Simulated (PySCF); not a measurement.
# CH₇NO₂Si: core binding energies at several levels of theory

Aim: compute the core binding energies of CH₇NO₂Si (`CN[SiH](O)O`) at several levels, and see how far they spread and what each costs.

Computed with PySCF 2.14.0, with density-fitted response routines of our own, on a single molecule in the gas phase. Atoms are numbered from 0 throughout.

## Step 1: The starting structure

12 atoms, charge 0, multiplicity 1; geometry from: GFN2-xTB. The atoms were then displaced at random by about 0.01 Å, so the start is not that level's minimum.

Bonds of the start (Å): C0–N1 1.47, N1–Si2 1.73, Si2–O3 1.59, Si2–O4 1.62, C0–H5 1.07, C0–H6 1.10, C0–H7 1.07, N1–H8 1.00, Si2–H9 1.46, O3–H10 0.99, O4–H11 0.97.

## Step 2: Relaxing the molecule at PBE0-D3(BJ)/def2-SVP

The job: settings as JSON, then the geometry in Å.

```
{"job": {"xc": "PBE0", "basis": "def2-SVP", "d3": "d3bj", "grid": 1, "shake": 0.01, "kind": "geom"}, "charge": 0, "multiplicity": 1}
C      1.763440     0.036330     0.351170
N      0.533820     0.613230    -0.223980
Si    -0.951080    -0.262180    -0.394890
O     -1.894410     0.714440    -1.219690
O     -1.620840    -0.530770     1.059480
H      2.298450    -0.555790    -0.364280
H      2.408600     0.861940     0.691880
H      1.494930    -0.552510     1.197540
H      0.746710     1.260680    -0.955320
H     -0.825080    -1.542530    -1.078080
H     -2.810900     0.839720    -0.853600
H     -1.103950    -0.910830     1.780740
```

Started as:

```sh
OMP_NUM_THREADS=1 python probes_run.py task.json out
```

This one command runs all jobs of the session in turn.

Standard output:

```text
step   0  E = -536.43938437  max force = 0.062624
step   1  E = -536.44840139  max force = 0.008026
step   2  E = -536.44884149  max force = 0.002482
step   3  E = -536.44903254  max force = 0.001523
step   4  E = -536.44918770  max force = 0.002204
step   5  E = -536.44939939  max force = 0.002580
step   6  E = -536.44965993  max force = 0.003767
step   7  E = -536.45020206  max force = 0.004970
step   8  E = -536.45054814  max force = 0.003613
step   9  E = -536.45133268  max force = 0.006176
step  10  E = -536.45161668  max force = 0.005957
step  11  E = -536.45224071  max force = 0.002698
step  12  E = -536.45275726  max force = 0.002829
step  13  E = -536.45296082  max force = 0.002245
step  14  E = -536.45307474  max force = 0.001352
step  15  E = -536.45312950  max force = 0.001259
step  16  E = -536.45319853  max force = 0.001304
step  17  E = -536.45326310  max force = 0.001177
step  18  E = -536.45331219  max force = 0.001274
step  19  E = -536.45335047  max force = 0.001060
step  20  E = -536.45338983  max force = 0.001128
step  21  E = -536.45342760  max force = 0.001223
step  22  E = -536.45345574  max force = 0.001510
step  23  E = -536.45347477  max force = 0.000947
step  24  E = -536.45348567  max force = 0.000509
step  25  E = -536.45349052  max force = 0.000560
step  26  E = -536.45349602  max force = 0.000498
step  27  E = -536.45350446  max force = 0.000438
optimisation converged
```

Run time: 100 s. Hardware: 1 thread of Arm Neoverse V2, shared host; peak memory 0.45 GiB.

The steps of the relaxation:

```csv
step,energy from step 0 (eV),largest force component (eV/Å)
0,0.0000,3.2203
1,-0.2454,0.4127
2,-0.2573,0.1276
3,-0.2625,0.0783
4,-0.2668,0.1133
5,-0.2725,0.1327
6,-0.2796,0.1937
7,-0.2944,0.2556
8,-0.3038,0.1858
9,-0.3251,0.3176
10,-0.3329,0.3063
11,-0.3498,0.1387
12,-0.3639,0.1455
13,-0.3694,0.1154
14,-0.3725,0.0695
15,-0.3740,0.0647
16,-0.3759,0.0671
17,-0.3777,0.0605
18,-0.3790,0.0655
19,-0.3800,0.0545
20,-0.3811,0.0580
21,-0.3821,0.0629
22,-0.3829,0.0776
23,-0.3834,0.0487
24,-0.3837,0.0262
25,-0.3838,0.0288
26,-0.3840,0.0256
27,-0.3842,0.0225
```

Close pairs (by a distance rule), those that changed most:

```csv
bond,before (Å),after (Å),change (Å)
Si2–O3,1.589,1.657,+0.068
Si2–O4,1.624,1.666,+0.043
C0–H7,1.065,1.101,+0.036
C0–N1,1.475,1.441,-0.034
C0–H5,1.072,1.105,+0.034
Si2–H9,1.457,1.490,+0.033
O3–H10,0.995,0.962,-0.033
N1–Si2,1.732,1.711,-0.021
```

The final coordinates are the input of the step that follows.

```csv
at the end point,value
point group (found at 0.08 Å tolerance),C1
"rotational constants (GHz, main isotopes)","6.742, 2.600, 2.088"
dipole moment (D),1.77
```

## Step 3: Core holes by ΔSCF: SCAN, X2C

The job: settings as JSON, then the geometry in Å.

```
{"job": {"kind": "xps"}, "charge": 0, "multiplicity": 1}
C      1.852161     0.043012    -0.294261
N      0.551012     0.559407     0.048606
Si    -0.934286    -0.287557    -0.012446
O     -1.959004     0.368071    -1.137168
O     -1.822946    -0.182204     1.393205
H      2.268843     0.496895    -1.211939
H      2.592111     0.187203     0.513872
H      1.786469    -1.040644    -0.477548
H      0.521905     1.565698     0.173275
H     -0.567293    -1.695920    -0.330132
H     -2.884477     0.382602    -0.875297
H     -1.365771    -0.423870     2.203032
```

With the program's defaults for keys left out, this is: delta-SCF UKS SCAN, pcX-2 on the ionised atom, pcseg-1 elsewhere, spin-free X2C.

Standard output:

```text
ground state, core basis on atom 0 (C), 140 functions
  cycle   1  E = -537.47871707  |g| = 9.88e-01
  cycle   2  E = -537.12771888  |g| = 1.65e+00
  cycle   3  E = -537.66323660  |g| = 1.15e-01
  cycle   4  E = -537.66522929  |g| = 6.89e-02
  cycle   5  E = -537.66627476  |g| = 1.41e-02
  cycle   6  E = -537.66632150  |g| = 4.77e-03
  cycle   7  E = -537.66632715  |g| = 1.29e-03
  cycle   8  E = -537.66632719  |g| = 4.64e-04
  E(ground) = -537.71177285 Eh
hole in C 1s of atom 0
  cycle   1  E = -526.39574554  |g| = 1.50e+00
  cycle   2  E = -525.47725816  |g| = 1.96e+00
  cycle   3  E = -526.87053076  |g| = 4.26e-01
  cycle   4  E = -526.90316755  |g| = 3.33e-01
  cycle   5  E = -526.94353549  |g| = 6.79e-02
  cycle   6  E = -526.94515773  |g| = 2.09e-02
  cycle   7  E = -526.94529618  |g| = 1.21e-02
  cycle   8  E = -526.94535941  |g| = 3.95e-03
  cycle   9  E = -526.94537004  |g| = 1.48e-03
  cycle  10  E = -526.94537304  |g| = 5.45e-04
  cycle  11  E = -526.94537338  |g| = 2.73e-04
  E(ion) = -526.98946816 Eh   <S^2> = 0.7704   hole on atom = 1.000   binding energy = 291.769 eV
ground state, core basis on atom 1 (N), 140 functions
  cycle   1  E = -537.68171865  |g| = 7.44e-02
  cycle   2  E = -537.68166407  |g| = 2.73e-02
  cycle   3  E = -537.68163174  |g| = 3.03e-02
  cycle   4  E = -537.68181482  |g| = 4.34e-03
  cycle   5  E = -537.68182120  |g| = 6.62e-04
  cycle   6  E = -537.68181988  |g| = 1.74e-04
  E(ground) = -537.72578306 Eh
hole in N 1s of atom 1
  cycle   1  E = -522.11300195  |g| = 1.87e+00
  cycle   2  E = -521.45786820  |g| = 2.09e+00
  cycle   3  E = -522.75585197  |g| = 4.18e-01
  cycle   4  E = -522.78994914  |g| = 2.61e-01
  cycle   5  E = -522.81447959  |g| = 5.89e-02
  cycle   6  E = -522.81570030  |g| = 1.66e-02
  cycle   7  E = -522.81578692  |g| = 7.98e-03
  cycle   8  E = -522.81581336  |g| = 1.82e-03
  cycle   9  E = -522.81581427  |g| = 8.75e-04
  cycle  10  E = -522.81581415  |g| = 2.39e-04
  E(ion) = -522.85852670 Eh   <S^2> = 0.7646   hole on atom = 1.000   binding energy = 404.559 eV
ground state, core basis on atom 2 (Si), 151 functions
  cycle   1  E = -537.78075879  |g| = 2.92e-01
  cycle   2  E = -537.78085182  |g| = 6.44e-02
  cycle   3  E = -537.78096739  |g| = 5.07e-02
  cycle   4  E = -537.78139450  |g| = 1.17e-02
  cycle   5  E = -537.78141684  |g| = 1.90e-03
  cycle   6  E = -537.78141836  |g| = 3.19e-04
  E(ground) = -537.78558727 Eh
hole in Si 1s of atom 2
  cycle   1  E = -468.83061696  |g| = 4.35e+00
  cycle   2  E = -468.85385029  |g| = 2.22e+00
  cycle   3  E = -469.40990165  |g| = 9.71e-01
  cycle   4  E = -469.82222664  |g| = 3.47e-01
  cycle   5  E = -469.86370339  |g| = 1.10e-01
  cycle   6  E = -469.86876570  |g| = 3.03e-02
  cycle   7  E = -469.86883814  |g| = 2.56e-02
  cycle   8  E = -469.86911607  |g| = 4.00e-03
  cycle   9  E = -469.86912226  |g| = 1.58e-03
  cycle  10  E = -469.86912346  |g| = 2.38e-04
  E(ion) = -469.88101458 Eh   <S^2> = 0.7520   hole on atom = 1.000   binding energy = 1847.778 eV
hole in Si 2p of atom 2
  cycle   1  E = -533.49601404  |g| = 1.24e+00
  cycle   2  E = -533.31568999  |g| = 1.19e+00
  cycle   3  E = -533.73388579  |g| = 4.00e-01
  cycle   4  E = -533.80147146  |g| = 1.17e-01
  cycle   5  E = -533.80623546  |g| = 3.78e-02
  cycle   6  E = -533.80685512  |g| = 1.20e-02
  cycle   7  E = -533.80688881  |g| = 7.99e-03
  cycle   8  E = -533.80691291  |g| = 1.72e-03
  cycle   9  E = -533.80691472  |g| = 3.55e-04
  E(ion) = -533.82180911 Eh   <S^2> = 0.7516   hole on atom = 1.003   binding energy = 107.860 eV
  2p3/2 = 107.636 eV   2p1/2 = 108.261 eV
ground state, core basis on atom 3 (O), 140 functions
  cycle   1  E = -537.69896072  |g| = 1.01e-01
  cycle   2  E = -537.69839450  |g| = 7.27e-02
  cycle   3  E = -537.69878068  |g| = 5.70e-02
  cycle   4  E = -537.69933906  |g| = 5.16e-03
  cycle   5  E = -537.69934633  |g| = 1.04e-03
  cycle   6  E = -537.69934532  |g| = 3.88e-04
  E(ground) = -537.74278854 Eh
hole in O 1s of atom 3
  cycle   1  E = -517.10724206  |g| = 2.22e+00
  cycle   2  E = -515.23118448  |g| = 2.51e+00
  cycle   3  E = -517.55147067  |g| = 8.87e-01
  cycle   4  E = -517.83181295  |g| = 4.31e-01
  cycle   5  E = -517.90483984  |g| = 1.50e-01
  cycle   6  E = -517.91278428  |g| = 6.73e-02
  cycle   7  E = -517.91445609  |g| = 1.45e-02
  cycle   8  E = -517.91453087  |g| = 4.83e-03
  cycle   9  E = -517.91454257  |g| = 1.32e-03
  cycle  10  E = -517.91454435  |g| = 5.33e-04
  cycle  11  E = -517.91454414  |g| = 1.30e-04
  E(ion) = -517.95860796 Eh   <S^2> = 0.7613   hole on atom = 1.000   binding energy = 538.355 eV
```

Wall time 25 s (1 thread of Arm Neoverse V2, shared host); peak memory 0.54 GiB.

The holes in one table. −ε is the ground-state orbital energy:

```csv
hole,stands for,environment,ΔSCF (eV; 2p as the shell's mean),−ε (eV),⟨S²⟩
C1s on C0,C0,methyl carbon bonded to N,291.77,274.3,0.770
N1s on N1,N1,"nitrogen bonded to C, Si, H",404.56,385.5,0.765
Si1s on Si2,Si2,"silicon bonded to N, 2 O, H",1847.78,1794.0,0.752
Si2p on Si2,Si2,"silicon bonded to N, 2 O, H",107.84,96.7,0.752
O1s on O3,"O3, O4","oxygen bonded to Si, H",538.35,516.3,0.761
```

Each hole run stands for the others of its class of like atoms.

With the spin-orbit splitting: Si2 2p3/2 107.64, 2p1/2 108.26 eV. The table gives each 2p level as the mean over the whole 2p shell (two parts 2p3/2, one part 2p1/2), which differs a little from the single hole in the log.

## Step 4: Core-electron binding energies: B3LYP, X2C

Settings changed since step 3:

```diff
@@ -1,2 +1,2 @@
-{"job": {"kind": "xps"}, "charge": 0, "multiplicity": 1}
+{"job": {"kind": "xps", "xc": "B3LYP"}, "charge": 0, "multiplicity": 1}
 C      1.852161     0.043012    -0.294261
```

With the program's defaults for keys left out, this is: delta-SCF UKS B3LYP, pcX-2 on the ionised atom, pcseg-1 elsewhere, spin-free X2C.

Standard output:

```text
ground state, core basis on atom 0 (C), 140 functions
  cycle   1  E = -537.61861581  |g| = 9.86e-01
  cycle   2  E = -537.34290318  |g| = 1.55e+00
  cycle   3  E = -537.80043978  |g| = 8.45e-02
  cycle   4  E = -537.80133929  |g| = 5.63e-02
  cycle   5  E = -537.80201997  |g| = 9.68e-03
  cycle   6  E = -537.80203870  |g| = 3.21e-03
  cycle   7  E = -537.80204155  |g| = 4.95e-04
  E(ground) = -537.80284600 Eh
hole in C 1s of atom 0
  cycle   1  E = -526.53395497  |g| = 1.51e+00
  cycle   2  E = -526.02168086  |g| = 1.73e+00
  cycle   3  E = -527.04548143  |g| = 2.81e-01
  cycle   4  E = -527.07024710  |g| = 1.34e-01
  cycle   5  E = -527.07632628  |g| = 3.65e-02
  cycle   6  E = -527.07681709  |g| = 8.46e-03
  cycle   7  E = -527.07684676  |g| = 3.40e-03
  cycle   8  E = -527.07685225  |g| = 1.23e-03
  cycle   9  E = -527.07685377  |g| = 6.33e-04
  cycle  10  E = -527.07685448  |g| = 3.26e-04
  E(ion) = -527.07755908 Eh   <S^2> = 0.7602   hole on atom = 1.000   binding energy = 291.850 eV
ground state, core basis on atom 1 (N), 140 functions
  cycle   1  E = -537.81612909  |g| = 5.34e-02
  cycle   2  E = -537.81606097  |g| = 2.63e-02
  cycle   3  E = -537.81607059  |g| = 2.54e-02
  cycle   4  E = -537.81619719  |g| = 1.91e-03
  cycle   5  E = -537.81619853  |g| = 4.01e-04
  E(ground) = -537.81685011 Eh
hole in N 1s of atom 1
  cycle   1  E = -522.25603241  |g| = 1.88e+00
  cycle   2  E = -521.73570411  |g| = 2.03e+00
  cycle   3  E = -522.91570863  |g| = 3.25e-01
  cycle   4  E = -522.93991771  |g| = 1.78e-01
  cycle   5  E = -522.95122199  |g| = 3.70e-02
  cycle   6  E = -522.95170288  |g| = 7.53e-03
  cycle   7  E = -522.95172193  |g| = 3.45e-03
  cycle   8  E = -522.95172694  |g| = 1.07e-03
  cycle   9  E = -522.95172770  |g| = 4.34e-04
  E(ion) = -522.95228942 Eh   <S^2> = 0.7584   hole on atom = 1.000   binding energy = 404.485 eV
ground state, core basis on atom 2 (Si), 151 functions
  cycle   1  E = -537.88886632  |g| = 1.72e-01
  cycle   2  E = -537.88905176  |g| = 5.75e-02
  cycle   3  E = -537.88928755  |g| = 3.35e-02
  cycle   4  E = -537.88947359  |g| = 1.11e-02
  cycle   5  E = -537.88949977  |g| = 1.19e-03
  cycle   6  E = -537.88950001  |g| = 3.29e-04
  E(ground) = -537.89000188 Eh
hole in Si 1s of atom 2
  cycle   1  E = -468.97689002  |g| = 4.39e+00
  cycle   2  E = -469.22141711  |g| = 2.07e+00
  cycle   3  E = -469.73999861  |g| = 8.09e-01
  cycle   4  E = -469.99254918  |g| = 3.14e-01
  cycle   5  E = -470.02868606  |g| = 7.92e-02
  cycle   6  E = -470.03148856  |g| = 1.25e-02
  cycle   7  E = -470.03151989  |g| = 8.72e-03
  cycle   8  E = -470.03154976  |g| = 1.46e-03
  cycle   9  E = -470.03155069  |g| = 3.69e-04
  E(ion) = -470.03203007 Eh   <S^2> = 0.7515   hole on atom = 1.000   binding energy = 1846.509 eV
hole in Si 2p of atom 2
  cycle   1  E = -533.61168776  |g| = 1.23e+00
  cycle   2  E = -533.55968617  |g| = 1.07e+00
  cycle   3  E = -533.88227890  |g| = 3.13e-01
  cycle   4  E = -533.92110898  |g| = 9.15e-02
  cycle   5  E = -533.92405948  |g| = 2.58e-02
  cycle   6  E = -533.92436223  |g| = 5.69e-03
  cycle   7  E = -533.92437483  |g| = 1.61e-03
  cycle   8  E = -533.92437626  |g| = 6.63e-04
  cycle   9  E = -533.92437557  |g| = 1.48e-04
  E(ion) = -533.92483505 Eh   <S^2> = 0.7518   hole on atom = 1.002   binding energy = 107.898 eV
  2p3/2 = 107.671 eV   2p1/2 = 108.291 eV
ground state, core basis on atom 3 (O), 140 functions
  cycle   1  E = -537.83377870  |g| = 6.98e-02
  cycle   2  E = -537.83366164  |g| = 4.01e-02
  cycle   3  E = -537.83375128  |g| = 3.41e-02
  cycle   4  E = -537.83395169  |g| = 3.36e-03
  cycle   5  E = -537.83395427  |g| = 6.40e-04
  cycle   6  E = -537.83395349  |g| = 2.04e-04
  E(ground) = -537.83492367 Eh
hole in O 1s of atom 3
  cycle   1  E = -517.25588490  |g| = 2.23e+00
  cycle   2  E = -516.86707453  |g| = 2.15e+00
  cycle   3  E = -517.99465968  |g| = 4.09e-01
  cycle   4  E = -518.01116790  |g| = 3.15e-01
  cycle   5  E = -518.05567044  |g| = 4.17e-02
  cycle   6  E = -518.05621969  |g| = 1.98e-02
  cycle   7  E = -518.05636597  |g| = 3.58e-03
  cycle   8  E = -518.05637178  |g| = 1.68e-03
  cycle   9  E = -518.05637300  |g| = 5.20e-04
  cycle  10  E = -518.05637381  |g| = 1.73e-04
  E(ion) = -518.05727000 Eh   <S^2> = 0.7566   hole on atom = 1.000   binding energy = 538.177 eV
```

Run time: 28 s. Hardware: 1 thread of Arm Neoverse V2, shared host; peak memory 0.55 GiB.

The holes in one table. −ε is the ground-state orbital energy:

```csv
hole,stands for,environment,ΔSCF (eV; 2p as the shell's mean),−ε (eV),⟨S²⟩
C1s on C0,C0,methyl carbon bonded to N,291.85,277.7,0.760
N1s on N1,N1,"nitrogen bonded to C, Si, H",404.49,389.3,0.758
Si1s on Si2,Si2,"silicon bonded to N, 2 O, H",1846.51,1803.6,0.752
Si2p on Si2,Si2,"silicon bonded to N, 2 O, H",107.88,99.3,0.752
O1s on O3,"O3, O4","oxygen bonded to Si, H",538.18,520.6,0.757
```

Each hole run stands for the others of its class of like atoms.

With the spin-orbit splitting: Si2 2p3/2 107.67, 2p1/2 108.29 eV. The table gives each 2p level as the mean over the whole 2p shell (two parts 2p3/2, one part 2p1/2), which differs a little from the single hole in the log.

## Step 5: X-ray photoelectron lines: PBE0, X2C

Settings changed since step 4:

```diff
@@ -1,2 +1,2 @@
-{"job": {"kind": "xps", "xc": "B3LYP"}, "charge": 0, "multiplicity": 1}
+{"job": {"kind": "xps", "xc": "PBE0"}, "charge": 0, "multiplicity": 1}
 C      1.852161     0.043012    -0.294261
```

Level: delta-SCF UKS PBE0, pcX-2 on the ionised atom, pcseg-1 elsewhere, spin-free X2C.

Standard output:

```text
ground state, core basis on atom 0 (C), 140 functions
  cycle   1  E = -537.22589008  |g| = 8.90e-01
  cycle   2  E = -537.06265988  |g| = 1.28e+00
  cycle   3  E = -537.37462350  |g| = 7.00e-02
  cycle   4  E = -537.37530222  |g| = 4.24e-02
  cycle   5  E = -537.37568782  |g| = 7.58e-03
  cycle   6  E = -537.37569951  |g| = 2.21e-03
  cycle   7  E = -537.37570068  |g| = 4.05e-04
  E(ground) = -537.37648196 Eh
hole in C 1s of atom 0
  cycle   1  E = -526.12987680  |g| = 1.51e+00
  cycle   2  E = -525.78225393  |g| = 1.59e+00
  cycle   3  E = -526.64458134  |g| = 2.60e-01
  cycle   4  E = -526.66810676  |g| = 9.60e-02
  cycle   5  E = -526.67129019  |g| = 2.90e-02
  cycle   6  E = -526.67160937  |g| = 6.74e-03
  cycle   7  E = -526.67163030  |g| = 3.13e-03
  cycle   8  E = -526.67163631  |g| = 1.22e-03
  cycle   9  E = -526.67163852  |g| = 4.66e-04
  E(ion) = -526.67234641 Eh   <S^2> = 0.7633   hole on atom = 1.000   binding energy = 291.274 eV
ground state, core basis on atom 1 (N), 140 functions
  cycle   1  E = -537.39038675  |g| = 7.32e-02
  cycle   2  E = -537.39034680  |g| = 2.42e-02
  cycle   3  E = -537.39032093  |g| = 2.69e-02
  cycle   4  E = -537.39046426  |g| = 2.14e-03
  cycle   5  E = -537.39046476  |g| = 2.87e-04
  E(ground) = -537.39109621 Eh
hole in N 1s of atom 1
  cycle   1  E = -521.84405860  |g| = 1.87e+00
  cycle   2  E = -521.45769969  |g| = 1.91e+00
  cycle   3  E = -522.50974274  |g| = 3.04e-01
  cycle   4  E = -522.53335134  |g| = 1.47e-01
  cycle   5  E = -522.54109726  |g| = 3.21e-02
  cycle   6  E = -522.54146893  |g| = 5.92e-03
  cycle   7  E = -522.54148117  |g| = 3.17e-03
  cycle   8  E = -522.54148551  |g| = 1.05e-03
  cycle   9  E = -522.54148587  |g| = 4.45e-04
  E(ion) = -522.54209736 Eh   <S^2> = 0.7604   hole on atom = 1.000   binding energy = 404.062 eV
ground state, core basis on atom 2 (Si), 151 functions
  cycle   1  E = -537.46261122  |g| = 2.14e-01
  cycle   2  E = -537.46274431  |g| = 5.20e-02
  cycle   3  E = -537.46280897  |g| = 4.30e-02
  cycle   4  E = -537.46315611  |g| = 9.80e-03
  cycle   5  E = -537.46317443  |g| = 9.57e-04
  cycle   6  E = -537.46317430  |g| = 2.67e-04
  E(ground) = -537.46364969 Eh
hole in Si 1s of atom 2
  cycle   1  E = -468.58272402  |g| = 4.38e+00
  cycle   2  E = -468.95706755  |g| = 1.93e+00
  cycle   3  E = -469.41165894  |g| = 7.16e-01
  cycle   4  E = -469.60988982  |g| = 2.65e-01
  cycle   5  E = -469.63596905  |g| = 6.22e-02
  cycle   6  E = -469.63767814  |g| = 9.47e-03
  cycle   7  E = -469.63769855  |g| = 6.24e-03
  cycle   8  E = -469.63771317  |g| = 1.08e-03
  cycle   9  E = -469.63771447  |g| = 3.07e-04
  E(ion) = -469.63819063 Eh   <S^2> = 0.7516   hole on atom = 1.000   binding energy = 1845.625 eV
hole in Si 2p of atom 2
  cycle   1  E = -533.19947488  |g| = 1.23e+00
  cycle   2  E = -533.20389689  |g| = 9.86e-01
  cycle   3  E = -533.47759539  |g| = 2.82e-01
  cycle   4  E = -533.50926669  |g| = 7.69e-02
  cycle   5  E = -533.51134455  |g| = 2.18e-02
  cycle   6  E = -533.51156181  |g| = 3.94e-03
  cycle   7  E = -533.51156746  |g| = 1.37e-03
  cycle   8  E = -533.51156768  |g| = 6.04e-04
  cycle   9  E = -533.51156877  |g| = 1.66e-04
  E(ion) = -533.51202286 Eh   <S^2> = 0.7522   hole on atom = 1.003   binding energy = 107.529 eV
  2p3/2 = 107.303 eV   2p1/2 = 107.921 eV
ground state, core basis on atom 3 (O), 140 functions
  cycle   1  E = -537.40796636  |g| = 9.19e-02
  cycle   2  E = -537.40789074  |g| = 3.55e-02
  cycle   3  E = -537.40785355  |g| = 3.89e-02
  cycle   4  E = -537.40811786  |g| = 2.42e-03
  cycle   5  E = -537.40811857  |g| = 4.75e-04
  E(ground) = -537.40901748 Eh
hole in O 1s of atom 3
  cycle   1  E = -516.84635885  |g| = 2.23e+00
  cycle   2  E = -516.70803136  |g| = 1.98e+00
  cycle   3  E = -517.62302028  |g| = 2.96e-01
  cycle   4  E = -517.63758388  |g| = 1.68e-01
  cycle   5  E = -517.64971827  |g| = 2.30e-02
  cycle   6  E = -517.64991095  |g| = 7.67e-03
  cycle   7  E = -517.64993178  |g| = 2.83e-03
  cycle   8  E = -517.64993666  |g| = 8.11e-04
  cycle   9  E = -517.64993583  |g| = 3.90e-04
  E(ion) = -517.65075053 Eh   <S^2> = 0.7577   hole on atom = 1.000   binding energy = 537.650 eV
```

It took 27 s on 1 thread of Arm Neoverse V2, shared host; peak memory 0.55 GiB.

The holes in one table. −ε is the ground-state orbital energy:

```csv
hole,stands for,environment,ΔSCF (eV; 2p as the shell's mean),−ε (eV),⟨S²⟩
C1s on C0,C0,methyl carbon bonded to N,291.27,279.1,0.763
N1s on N1,N1,"nitrogen bonded to C, Si, H",404.06,391.2,0.760
Si1s on Si2,Si2,"silicon bonded to N, 2 O, H",1845.62,1807.3,0.752
Si2p on Si2,Si2,"silicon bonded to N, 2 O, H",107.51,100.0,0.752
O1s on O3,"O3, O4","oxygen bonded to Si, H",537.65,522.7,0.758
```

Each hole run stands for the others of its class of like atoms.

With the spin-orbit splitting: Si2 2p3/2 107.30, 2p1/2 107.92 eV. The table gives each 2p level as the mean over the whole 2p shell (two parts 2p3/2, one part 2p1/2), which differs a little from the single hole in the log.

[end of part 1 of 3]
